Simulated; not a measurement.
**[WOS3]2- (WS3O (-2)): geometry optimisation**

Aim: relax [WOS3]2- (WS3O (-2)) at this level.

The runs use an electronic-structure code; RKS PBE0-D4/def2-SVPD.

## Step 1: The system as given

5 atoms, charge -2, spin multiplicity 1.

Atoms are counted from 1 here; the program's logs count them from 0.

Bond lengths: W1–O2 1.760 Å, W1–S3 2.263 Å, W1–S4 2.263 Å, W1–S5 2.263 Å. Angles: O2–W1–S3 108.1°, O2–W1–S4 108.0°, O2–W1–S5 108.1°, S3–W1–S4 110.8°, S3–W1–S5 110.8°, S4–W1–S5 110.8°.

Geometry (Å):

```csv
atom,x (Å),y (Å),z (Å)
W1,0.00038,-0.00067,0.06896
O2,0.00882,-0.01587,1.82905
S3,2.14816,0.01020,-0.64342
S4,-1.08275,1.86624,-0.61069
S5,-1.07463,-1.85989,-0.64391
```

## Step 2: Relaxation

Contents of input.yaml:

```yaml
crystal:
  periodic: [false, false, false]
  atoms:
    - { symbol: W, position_ang: [0.00038, -0.000668, 0.06896] }
    - { symbol: O, position_ang: [0.008824, -0.01587, 1.829052] }
    - { symbol: S, position_ang: [2.14816, 0.010204, -0.643416] }
    - { symbol: S, position_ang: [-1.082747, 1.866237, -0.610688] }
    - { symbol: S, position_ang: [-1.074627, -1.859893, -0.643908] }
total_charge: -2
basis:
  gaussian: { orbitals: def2-SVPD }
hamiltonian:
  xc: pbe0
  dispersion: d4
output:
  forces: true
relax:
  f_tol: 0.003
  max_steps: 120
```

The run is started by

```
$ dft run input.yaml --threads 1 --pin off --max-ram 2560MiB --backend cpu --events-out ev --progress --plain --runs-dir out
```

Standard output, shortened:

```text
Warning: RAYON_NUM_THREADS=1 ignored (pool sized by the plan → 1); use --threads N
[...]
Functional definition: PBE0
[...]
1368 factors; integrals over basis functions are off by at most 2.9e-4 eV
[...]
mean field -36360.31058555 eV, -1336.2167681153 hartree, gradient 1.3e-5 eV, S^2 0.000000; 0 other end points of the search recorded, 0 dependent functions left out
[...]
reference -36360.31061317 eV, -1336.2167691304 hartree; 36, 36 occupied and 103, 103 virtual orbitals, 1368 factors
relax step   1: F+E_penalty+E_count = -36360.56463557 eV  Δ(F+E_penalty+E_count) = +0.000e0 eV  max|allowed force component| = 1.166e0 eV/Å  Δτ_max = 0.0000 Å  (32 SCF iters, accepted)
[...]
relax step   4: F+E_penalty+E_count = -36360.59255699 eV  Δ(F+E_penalty+E_count) = -5.305e-6 eV  max|allowed force component| = 3.360e-2 eV/Å  Δτ_max = 0.0066 Å  (37 SCF iters, accepted)
[...]
relax step   5: F+E_penalty+E_count = -36360.59269248 eV  Δ(F+E_penalty+E_count) = -1.355e-4 eV  max|allowed force component| = 8.085e-4 eV/Å  Δτ_max = 0.0047 Å  (37 SCF iters, accepted)
1368 factors; integrals over basis functions are off by at most 3.1e-4 eV
[...]
mean field -36360.33607933 eV, -1336.2177049943 hartree, gradient 2.0e-5 eV, S^2 0.000000; 1 other end points of the search recorded, 0 dependent functions left out
[...]
reference -36360.33610699 eV, -1336.2177060109 hartree; 36, 36 occupied and 103, 103 virtual orbitals, 1368 factors
Total energy: -36360.59272015 eV, -1336.2271363705 hartree
Atom 0 at     0.000330    -0.000606     0.070014 Å, force     0.000099    -0.000090    -0.000809 eV/Å
Atom 1 at     0.008942    -0.015957     1.805979 Å, force    -0.000301     0.000357     0.000572 eV/Å
Atom 2 at     2.130134     0.010242    -0.635758 Å, force     0.000020    -0.000108    -0.000129 eV/Å
Atom 3 at    -1.073673     1.850545    -0.603896 Å, force     0.000074    -0.000069     0.000403 eV/Å
Atom 4 at    -1.065742    -1.844214    -0.636338 Å, force     0.000108    -0.000089    -0.000038 eV/Å
Dipole moment:     0.001615    -0.002871     0.325252 e Å
```

Wall time 66 s (1 thread of Arm Neoverse V2, shared host); peak memory 0.37 GiB.

Relaxation path:

```csv
step,energy from step 1 (eV),largest force component (eV/Å)
1,0.0000,1.1657
2,-0.0227,0.2717
3,-0.0279,0.0916
4,-0.0279,0.0336
5,-0.0281,0.0008
```

Bonds that changed most:

```csv
bond,before (Å),after (Å),change (Å)
W1–O2,1.760,1.736,-0.024
W1–S3,2.263,2.244,-0.019
W1–S5,2.263,2.244,-0.019
W1–S4,2.263,2.244,-0.019
```

## Step 3: Summary of results

| quantity | value |
| --- | --- |
| energy gained | 0.0281 eV |
| root mean square move | 0.018 Å |

Bond lengths: W1–O2 1.736 Å, W1–S3 2.244 Å, W1–S4 2.244 Å, W1–S5 2.244 Å. Angles: O2–W1–S3 108.1°, O2–W1–S4 108.1°, O2–W1–S5 108.1°, S3–W1–S4 110.8°, S3–W1–S5 110.9°, S4–W1–S5 110.8°. No frequencies were computed here.
